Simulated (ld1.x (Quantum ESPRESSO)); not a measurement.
# How the scale of all radii shapes a PAW potential for Pa

One potential is built and tested. Then the scale of all radii is changed, to learn what it costs or gains.

Method: ld1.x (Quantum ESPRESSO) 7.5, PBE, non-relativistic.

3 further runs of the same task are left out: 3 that didn't finish.

## Step 1: Settings

The settings as typed:

| Item | Value |
| --- | --- |
| element | protactinium (Pa, Z = 91) |
| type | PAW |
| frozen core | [Xe] 4f14 5d10 |
| valence charge | 13 |
| reference configuration | 5f2 6s2 6p6 6d1 7s1 7p0 (charge +1) |
| partial waves | 6s (bound): rcut 2.75, rcutus 3.05 bohr; 7s (bound): rcut 2.75, rcutus 3.05 bohr; 6p (bound): rcut 3.20, rcutus 4.15 bohr; 7p (bound, empty): rcut 3.20, rcutus 4.15 bohr; 6d (bound): rcut 3.65, rcutus 4.50 bohr; 6d channel at 3.3 Ry: rcut 3.65, rcutus 4.50 bohr; 5f (bound): rcut 1.45, rcutus 1.85 bohr; 5f channel at 1.2 Ry: rcut 1.45, rcutus 1.85 bohr |
| local potential | all-electron potential smoothed inside 1.85 bohr (lloc = -1) |
| core correction | a·sin(br)/r model core inside 1.50 bohr |
| augmentation charge | BESSEL, radius 1.05 bohr |

An earlier all-electron run gives the scale for the radii.

All-electron outer shells of the reference configuration (PBE, non-relativistic, ld1.x):

| shell | level (eV) | outermost node (bohr) | outermost maximum (bohr) |
| --- | --- | --- | --- |
| 5p | -188.24 | 0.44 | 0.75 |
| 5d | -105.09 | 0.44 | 0.81 |
| 6s | -40.37 | 0.90 | 1.57 |
| 6p | -27.14 | 0.95 | 1.74 |
| 5f | -13.96 | 0.44 | 1.04 |
| 6d | -8.93 | 1.09 | 2.29 |
| 7s | -7.77 | 2.04 | 3.91 |
| 7p | -5.29 | 2.32 | 4.66 |

## Step 2: Generation of the first potential

File Pa.in:

```
 &input
   title='Pa', zed=91., rel=0, dft='PBE', iswitch=3,
   config='[Rn] 5f2 6d1 7s1 7p0',
   nld=4, rlderiv=4.90, eminld=-5.0, emaxld=5.0, deld=0.02
 /
 &inputp
   pseudotype=3, lpaw=.true., tm=.true., lloc=-1, rcloc=1.85,
   nlcc=.true., rcore=1.50,
   which_augfun='BESSEL', rmatch_augfun=1.05,
   file_pseudopw='Pa.UPF', file_wfcaegen='ae.wfc', file_wfcncgen='nc.wfc', file_beta='beta', file_chi='chi', file_wfcusgen='us.wfc'
 /
8
6S  1  0   2.00   0.00  2.75  3.05  0.0
7S  2  0   1.00   0.00  2.75  3.05  0.0
6P  2  1   6.00   0.00  3.20  4.15  0.0
7P  3  1   0.00   0.00  3.20  4.15  0.0
6D  3  2   1.00   0.00  3.65  4.50  0.0
6D  3  2   0.00   3.30  3.65  4.50  0.0
5F  4  3   2.00   0.00  1.45  1.85  0.0
5F  4  3   0.00   1.20  1.45  1.85  0.0
 &test
   configts(1)='5f2 6s2 6p6 6d1 7s1 7p0'
 /
```

The run is started by

```
ld1.x < Pa.in > Pa.out
```

What the program wrote to Pa.out (without the banner and most projector matrices):

```text
     Program LD1 v.7.5
     --------------------------- All-electron run ----------------------------

     Pa

     atomic number is 91.00
     dft =PBE   lsd =0 sic =0 latt =0  beta=0.20 tr2=1.0E-14
     Exchange-correlation= PBE
                           (   1   4   3   4   0   0   0)
     mesh =1291 r(mesh) = 100.90107 a.u. xmin = -7.00 dx = 0.01250
     1 Ry =  13.60569312 eV

     n l     nl                  e(Ry)          e(Ha)          e(eV)
     1 0     1S 1( 2.00)     -7217.4399     -3608.7200    -98198.2726
     2 0     2S 1( 2.00)     -1248.7275      -624.3638    -16989.8034
     2 1     2P 1( 6.00)     -1207.6065      -603.8032    -16430.3230
     3 0     3S 1( 2.00)      -313.4679      -156.7340     -4264.9482
     3 1     3P 1( 6.00)      -293.4188      -146.7094     -3992.1662
     4 0     4S 1( 2.00)       -78.6343       -39.3171     -1069.8737
     4 1     4P 1( 6.00)       -69.4297       -34.7149      -944.6394
     3 2     3D 1(10.00)      -255.9714      -127.9857     -3482.6686
     5 0     5S 1( 2.00)       -17.3522        -8.6761      -236.0893
     5 1     5P 1( 6.00)       -13.8354        -6.9177      -188.2398
     4 2     4D 1(10.00)       -52.2883       -26.1441      -711.4181
     6 0     6S 1( 2.00)        -2.9674        -1.4837       -40.3734
     5 2     5D 1(10.00)        -7.7243        -3.8621      -105.0940
     4 3     4F 1(14.00)       -28.5966       -14.2983      -389.0771
     6 1     6P 1( 6.00)        -1.9945        -0.9973       -27.1366
     5 3     5F 1( 2.00)        -1.0259        -0.5129       -13.9577
     6 2     6D 1( 1.00)        -0.6565        -0.3282        -8.9319
     7 0     7S 1( 1.00)        -0.5710        -0.2855        -7.7688
     7 1     7P 1( 0.00)        -0.3886        -0.1943        -5.2865

     final scf error:  7.5E-15 reached in  36 iterations

     Etot =  -50021.921078 Ry,  -25010.960539 Ha, -680582.907605 eV

     Ekin =   50011.702320 Ry,   25005.851160 Ha,  680443.874326 eV
     Encl = -118629.273762 Ry,  -59314.636881 Ha,-1614033.494214 eV
     Eh   =   19450.254948 Ry,    9725.127474 Ha,  264634.199990 eV
     Exc  =    -854.604584 Ry,    -427.302292 Ha,  -11627.487706 eV

     normalization and overlap integrals

     s(1S/1S) =  1.000000  <r> =   0.0166  <r2> =    0.0004  r(max) =   0.0110
     s(2S/2S) =  1.000000  <r> =   0.0696  <r2> =    0.0057  r(max) =   0.0594
     s(2P/2P) =  1.000000  <r> =   0.0587  <r2> =    0.0042  r(max) =   0.0463
     s(3S/3S) =  1.000000  <r> =   0.1734  <r2> =    0.0342  r(max) =   0.1615
     s(3P/3P) =  1.000000  <r> =   0.1645  <r2> =    0.0313  r(max) =   0.1517
     s(4S/4S) =  1.000000  <r> =   0.3710  <r2> =    0.1548  r(max) =   0.3549
     s(4P/4P) =  1.000000  <r> =   0.3707  <r2> =    0.1556  r(max) =   0.3505
     s(3D/3D) =  1.000000  <r> =   0.1426  <r2> =    0.0237  r(max) =   0.1181
     s(5S/5S) =  1.000000  <r> =   0.7709  <r2> =    0.6631  r(max) =   0.7328
     s(5P/5P) =  1.000000  <r> =   0.8054  <r2> =    0.7269  r(max) =   0.7514
     s(4D/4D) =  1.000000  <r> =   0.3676  <r2> =    0.1552  r(max) =   0.3376
     s(6S/6S) =  1.000000  <r> =   1.7207  <r2> =    3.3022  r(max) =   1.5709
     s(5D/5D) =  1.000000  <r> =   0.9013  <r2> =    0.9211  r(max) =   0.8099
     s(4F/4F) =  1.000000  <r> =   0.3560  <r2> =    0.1481  r(max) =   0.2870
     s(6P/6P) =  1.000000  <r> =   1.9341  <r2> =    4.1984  r(max) =   1.7361
     s(5F/5F) =  1.000000  <r> =   1.3684  <r2> =    2.2752  r(max) =   1.0399
     s(6D/6D) =  1.000000  <r> =   2.8406  <r2> =    9.3410  r(max) =   2.2856
     s(7S/7S) =  1.000000  <r> =   4.3459  <r2> =   21.0724  r(max) =   3.9124
     s(7P/7P) =  1.000000  <r> =   5.2552  <r2> =   30.8445  r(max) =   4.6606

     ------------------------ End of All-electron run ------------------------

     --------------------- Generating PAW atomic setup --------------------

      Generating local potential from pseudized AE potential:
      Matching radius rcloc =   1.8500

      Local pseudo, rcloc= 1.848 Estimated cut-off energy=     7.18 Ry

      Computing core charge for nlcc:

       r > 1.51 : true rho core
       r < 1.51 : rho core = a sin(br)/r    a=   4.60  b=   1.85

      Integrated core pseudo-charge :   4.48
      Wfc-us  6S rcutus= 3.047  Estimated cut-off energy=     6.19 Ry
      Wfc-us  7S rcutus= 3.047  Estimated cut-off energy=    12.56 Ry
      Wfc-us  6P rcutus= 4.113  Estimated cut-off energy=     5.40 Ry
      Wfc-us  7P rcutus= 4.113  Estimated cut-off energy=     4.24 Ry
      Wfc-us  6D rcutus= 4.546  Estimated cut-off energy=     5.84 Ry
      Wfc-us  6D rcutus= 4.546  Estimated cut-off energy=     5.41 Ry
      Wfc-us  5F rcutus= 1.848  Estimated cut-off energy=    46.63 Ry
      Wfc-us  5F rcutus= 1.848  Estimated cut-off energy=    77.11 Ry

     Required augmentation: BESSEL   radius:    1.050000
     Suggested rho cutoff for augmentation: 139.43 Ry

     Estimated PAW energy = -921.833216 Ryd

     The PAW screened D coefficients
     7.82728     6.71911     0.00000     0.00000     0.00000     0.00000
     0.00000     0.00000
     6.71911     5.19369     0.00000     0.00000     0.00000     0.00000
     0.00000     0.00000
     0.00000     0.00000    -1.13295    -0.40121     0.00000     0.00000
     0.00000     0.00000
     0.00000     0.00000    -0.40121     0.13791     0.00000     0.00000
     0.00000     0.00000
     0.00000     0.00000     0.00000     0.00000    -0.26119    -0.49381
     0.00000     0.00000
     0.00000     0.00000     0.00000     0.00000    -0.49381     1.09246
     0.00000     0.00000
     0.00000     0.00000     0.00000     0.00000     0.00000     0.00000
    -1.64308    -1.20867
     0.00000     0.00000     0.00000     0.00000     0.00000     0.00000
    -1.20867    -2.87309

     The PAW descreened D coefficients (US)
    -0.16348    -4.33287     0.00000     0.00000     0.00000     0.00000
     0.00000     0.00000
    -4.33287    -4.21028     0.00000     0.00000     0.00000     0.00000
     0.00000     0.00000
     0.00000     0.00000    17.22782     6.05154     0.00000     0.00000
     0.00000     0.00000
     0.00000     0.00000     6.05154     0.25503     0.00000     0.00000
     0.00000     0.00000
     0.00000     0.00000     0.00000     0.00000    11.25039    12.37675
     0.00000     0.00000
     0.00000     0.00000     0.00000     0.00000    12.37675   -18.24570
     0.00000     0.00000
     0.00000     0.00000     0.00000     0.00000     0.00000     0.00000
     8.83458     2.19570
     0.00000     0.00000     0.00000     0.00000     0.00000     0.00000
     2.19570    -4.30231

     ------------------- End of pseudopotential generation -------------------

     [... the all-electron block is printed once more ...]


     Computing logarithmic derivative in   4.93035

       Warning: n=3, l=1 expected 1 nodes, found 0
       Setting wfc to zero for this iteration
       (This warning will only be printed once per wavefunction)

     Computing logarithmic derivative in   4.93035
     Computing the partial wave expansion
     R is outside the sphere for l=    0 j= 0.00
     R is outside the sphere for l=    0 j= 0.00
     R is outside the sphere for l=    1 j= 0.00
     R is outside the sphere for l=    1 j= 0.00
     R is outside the sphere for l=    2 j= 0.00
     R is outside the sphere for l=    2 j= 0.00
     R is outside the sphere for l=    3 j= 0.00
     R is outside the sphere for l=    3 j= 0.00

     ---------------------- Testing the pseudopotential ----------------------

     Pa

     atomic number is 91.00   valence charge is 13.00
     dft = SLA  PW   PBX  PBC   lsd =0 sic =0 latt =0  beta=0.20 tr2=1.0E-14
     mesh =1291 r(mesh) = 100.90107 xmin = -7.00 dx = 0.01250

     n l     nl             e AE (Ry)        e PS (Ry)    De AE-PS (Ry)
     4 3     5F   1( 2.00)       -1.02587       -1.02587        0.00000
     1 0     6S   1( 2.00)       -2.96739       -2.96739        0.00000
     2 1     6P   1( 6.00)       -1.99450       -1.99450        0.00000
     3 2     6D   1( 1.00)       -0.65648       -0.65648        0.00000
     2 0     7S   1( 1.00)       -0.57100       -0.57100        0.00000
     3 1     7P   1( 0.00)       -0.38855       -0.13467       -0.25389  !

     eps = 8.1E-15  iter =  1

     Etot =  -50021.921078 Ry,  -25010.960539 Ha, -680582.907605 eV
     Etotps =  -921.833216 Ry,    -460.916608 Ha,  -12542.179853 eV

     Ekin =     165.912765 Ry,      82.956382 Ha,    2257.358166 eV
     Encl =    -297.312090 Ry,    -148.656045 Ha,   -4045.137054 eV
     Ehrt =      64.170692 Ry,      32.085346 Ha,     873.086742 eV
     Ecxc =    -854.604584 Ry,    -427.302292 Ha,  -11627.487707 eV
     (Ecc =      -5.009078 Ry,      -2.504539 Ha,     -68.151983 eV)

     ---------------------- End of pseudopotential test ----------------------
```

Wall time 3.5 s (1 thread, shared host). (Generation and the later configuration tests together.)

Partial waves on a coarse radial grid (AE all-electron, PS pseudo):

| r (bohr) | 6d AE | 6d PS |
| --- | --- | --- |
| 0.225 | 0.1552 | 0.0009 |
| 0.450 | -0.0473 | 0.0070 |
| 0.675 | -0.3052 | 0.0226 |
| 0.900 | -0.2059 | 0.0508 |
| 1.125 | 0.0393 | 0.0924 |
| 1.350 | 0.2789 | 0.1462 |
| 1.575 | 0.4607 | 0.2092 |
| 1.800 | 0.5782 | 0.2766 |
| 2.025 | 0.6409 | 0.3430 |
| 2.250 | 0.6625 | 0.4026 |
| 2.475 | 0.6555 | 0.4504 |
| 2.700 | 0.6303 | 0.4830 |
| 2.925 | 0.5940 | 0.4984 |
| 3.150 | 0.5520 | 0.4969 |
| 3.375 | 0.5075 | 0.4803 |
| 3.600 | 0.4629 | 0.4522 |
| 3.825 | 0.4194 | 0.4166 |
| 4.050 | 0.3779 | 0.3777 |
| 4.275 | 0.3389 | 0.3390 |
| 4.500 | 0.3025 | 0.3025 |
| 4.725 | 0.2689 | 0.2689 |
| 4.950 | 0.2382 | 0.2382 |
| 5.175 | 0.2103 | 0.2103 |
| 5.400 | 0.1851 | 0.1851 |
| 5.625 | 0.1625 | 0.1625 |
| 5.850 | 0.1424 | 0.1424 |

## Step 3: Configuration tests

File Pa.test.in:

```
 &input
   title='Pa', zed=91., rel=0, dft='PBE', iswitch=2,
   config='[Rn] 5f2 6d1 7s1 7p0'
 /
 &test
   file_pseudo='Pa.UPF', nconf=8,
   configts(1)='5f2 6s2 6p6 6d1 7s1 7p0',
   configts(2)='5f2 6s2 6p6 6d1 7s2 7p0',
   configts(3)='5f2 6s2 6p6 6d1 7s0 7p0',
   configts(4)='5f2 6s2 6p6 6d0 7s0 7p0',
   configts(5)='5f2 6s2 6p6 6d1 7s0 7p2',
   configts(6)='5f2 6s2 6p6 6d1 7s1 7p1',
   configts(7)='5f2 6s1 6p6 6d1 7s2 7p0',
   configts(8)='5f2 6s2 6p6 6d1 7s0 7p1'
 /
```

The run is started by

```
ld1.x < Pa.test.in > Pa.test.out
```

Pa.test.out, the pseudopotential blocks, each with the warnings that came before it, shortened:

```text
     Warning: n=3, l=1 expected 1 nodes, found 0
     ---------------------- Testing the pseudopotential ----------------------

     Pa

     atomic number is 91.00   valence charge is 13.00
     dft =SLA  PW   PBX  PBC   lsd =0 sic =0 latt =0  beta=0.20 tr2=1.0E-14
     mesh =1291 r(mesh) = 100.90107 xmin = -7.00 dx = 0.01250

     n l     nl             e AE (Ry)        e PS (Ry)    De AE-PS (Ry)
     4 3     5F   1( 2.00)       -1.02587       -1.02587        0.00000
     1 0     6S   1( 2.00)       -2.96739       -2.96739        0.00000
     2 1     6P   1( 6.00)       -1.99450       -1.99450        0.00000
     3 2     6D   1( 1.00)       -0.65648       -0.65648        0.00000
     2 0     7S   1( 1.00)       -0.57100       -0.57100        0.00000
     3 1     7P   1( 0.00)       -0.38855       -0.13467       -0.25389  !

     eps = 3.2E-15  iter =  1

     Etot =  -50021.921083 Ry,  -25010.960542 Ha, -680582.907683 eV
     Etotps =  -921.833217 Ry,    -460.916608 Ha,  -12542.179856 eV

     Ekin =     165.912765 Ry,      82.956383 Ha,    2257.358168 eV
     Encl =    -297.312090 Ry,    -148.656045 Ha,   -4045.137061 eV
     Ehrt =      64.170692 Ry,      32.085346 Ha,     873.086744 eV
     Ecxc =    -854.604584 Ry,    -427.302292 Ha,  -11627.487707 eV
     (Ecc =      -5.009078 Ry,      -2.504539 Ha,     -68.151983 eV)

     ---------------------- End of pseudopotential test ----------------------

     Warning: n=1, l=0 expected 0 nodes, found 1
     Warning: n=2, l=1 expected 0 nodes, found 1
     Warning: n=3, l=2 expected 0 nodes, found 1
     ---------------------- Testing the pseudopotential ----------------------

     Pa

     [...]
     n l     nl             e AE (Ry)        e PS (Ry)    De AE-PS (Ry)
     4 3     5F   1( 2.00)       -0.62248       -0.67195        0.04947  !
     1 0     6S   1( 2.00)       -2.56410       -2.59335        0.02925  !
     2 1     6P   1( 6.00)       -1.59227       -1.63067        0.03840  !
     3 2     6D   1( 1.00)       -0.27589       -0.29916        0.02327  !
     2 0     7S   1( 2.00)       -0.24991       -0.25313        0.00322
     3 1     7P   1( 0.00)       -0.10452       -0.10452        0.00000

     eps = 1.8E-15  iter = 56

     Etot =  -50022.328571 Ry,  -25011.164285 Ha, -680588.451831 eV
     Etotps =  -922.242503 Ry,    -461.121251 Ha,  -12547.748480 eV
     dEtot_ae =      -0.407487 Ry
     dEtot_ps =      -0.409286 Ry,   Delta E=       0.001799 Ry

     [...]
     ---------------------- End of pseudopotential test ----------------------
```

6 tests gave no usable energy difference (5f2 6s2 6p6 6d1 7s0 7p0; 5f2 6s2 6p6 6d0 7s0 7p0; 5f2 6s2 6p6 6d1 7s0 7p2; 5f2 6s2 6p6 6d1 7s1 7p1; others); the test run stopped with "negative rho".

The tests as a table, with energies relative to 5f2 6s2 6p6 6d1 7s1 7p0. A star marks tests that logged a warning.

| valence configuration | charge | ΔE all-electron (eV) | error AE − PS (meV) |
| --- | --- | --- | --- |
| 5f2 6s2 6p6 6d1 7s2 7p0 * | 0 | -5.544 | +24 |

## Step 4: Scattering by logarithmic derivatives

Taken from the files of the generation run. The phase is arctan(r·u′/u) with u = r·R, unwrapped, with energies in Ry. A pole is an energy at which the radial function vanishes at the test radius. The pseudo phase is shifted by a multiple of π to meet the all-electron one at the reference energy. Levels narrower than the energy grid can be missing from the poles. Where the grid stepped over a known ghost or core level, its pole and its step of π were put in at the level's energy. n/a: a narrow level or a reset projector energy made the automatic matching unsafe. The last column is the largest difference on the grid between −1 and +1 Ry.

```tsv
channel	radius (bohr)	reference (Ry)	poles AE	poles PS	window around the reference with phases within 0.05 rad (Ry)	largest difference near zero (rad)
s	4.93	-0.57	-0.13, 2.45	-4.00, -0.13, 2.58	-4.0 to 0.8	0.170
p	4.93	-0.39	0.31, 3.03	0.20, 0.78, 3.44	n/a	n/a
d	4.93	-0.66	-0.58, 1.26, 4.22	-0.62, 0.07, 3.80	-0.7 to -0.6	2.725
f	4.93	-1.03	0.78, 2.95	0.78, 2.94	below 4.3	0.000
```

Phases (rad) along the scan:

```csv
E (Ry),p AE,p PS,s AE,s PS
-5.00,1.474,1.474,1.473,4.614
-4.48,1.468,1.468,1.466,4.608
-3.96,1.460,1.460,1.458,1.458
-3.44,1.450,1.450,1.448,1.448
-2.92,1.436,1.436,1.438,1.438
-2.40,1.416,1.416,1.414,1.414
-1.88,-1.737,-1.738,1.380,1.380
-1.36,-1.801,-1.802,1.307,1.307
-0.84,-1.961,-1.963,0.910,0.910
-0.32,-3.876,-3.877,-1.458,-1.458
0.20,-4.674,-4.709,-1.690,-1.688
0.72,-4.828,-7.828,-1.990,-1.969
1.24,-5.122,-7.994,-4.231,-4.157
1.76,-7.412,-8.453,-4.601,-4.585
2.28,-7.746,-10.706,-4.692,-4.680
2.80,-7.830,-10.914,-4.750,-4.734
3.32,-7.883,-10.983,-4.817,-4.786
3.84,-7.941,-11.034,-4.997,-4.873
4.36,-8.071,-11.099,-7.205,-5.282
4.88,-9.806,-11.293,-7.710,-7.510
```

## Step 5: Cutoff and ghost test in a Bessel basis

This step uses the generator's waves and projectors in a separate script. Basis: spherical Bessel functions vanishing at 20 bohr, q² up to the cutoff; potential fixed at the reference.

All-electron valence levels (Ry): 6s -2.9674, 7s -0.5710, 6p -1.9945, 7p -0.3886, 6d -0.6565, 5f -1.0259. The lowest levels of each channel (Ry) by cutoff; the last column sums, over occupied levels, occupation times the distance from the level at 400 Ry. A positive value at high cutoff is not a bound level.

```csv
cutoff (Ry),s #1,s #2,s #3,p #1,p #2,d #1,f #1,Σ f·Δε (mRy)
8,-2.9672,-0.5695,-0.1891,-1.9945,-0.3886,-0.6565,-0.1232,1807.5
12,-2.9673,-0.6867,-0.5692,-1.9945,-0.3886,-0.6565,-0.3207,1412.4
15,-2.9674,-2.3012,-0.5708,-1.9945,-0.3886,-0.6565,-0.6185,815.1
21,-3.6182,-2.9674,-0.5710,-1.9945,-0.3886,-0.6565,-0.8835,284.9
30,-3.9240,-2.9674,-0.5710,-1.9945,-0.3886,-0.6565,-1.0088,34.1
35,-3.9775,-2.9674,-0.5710,-1.9945,-0.3886,-0.6565,-1.0217,8.4
45,-4.0012,-2.9674,-0.5710,-1.9945,-0.3886,-0.6565,-1.0251,1.7
55,-4.0047,-2.9674,-0.5710,-1.9945,-0.3886,-0.6565,-1.0253,1.2
60,-4.0050,-2.9674,-0.5710,-1.9945,-0.3886,-0.6565,-1.0256,0.6
80,-4.0052,-2.9674,-0.5710,-1.9945,-0.3886,-0.6565,-1.0258,0.2
400,-4.0052,-2.9674,-0.5710,-1.9945,-0.3886,-0.6565,-1.0259,0.0
```

The sum stays within 10 mRy from 35 Ry and within 1 mRy from 60 Ry. The sum leaves out empty levels, which can need more. Ghost test: ghost state, bound below the all-electron valence or empty levels of the same l: s at -54.5 eV.

(Continued in part 2 of 2.)
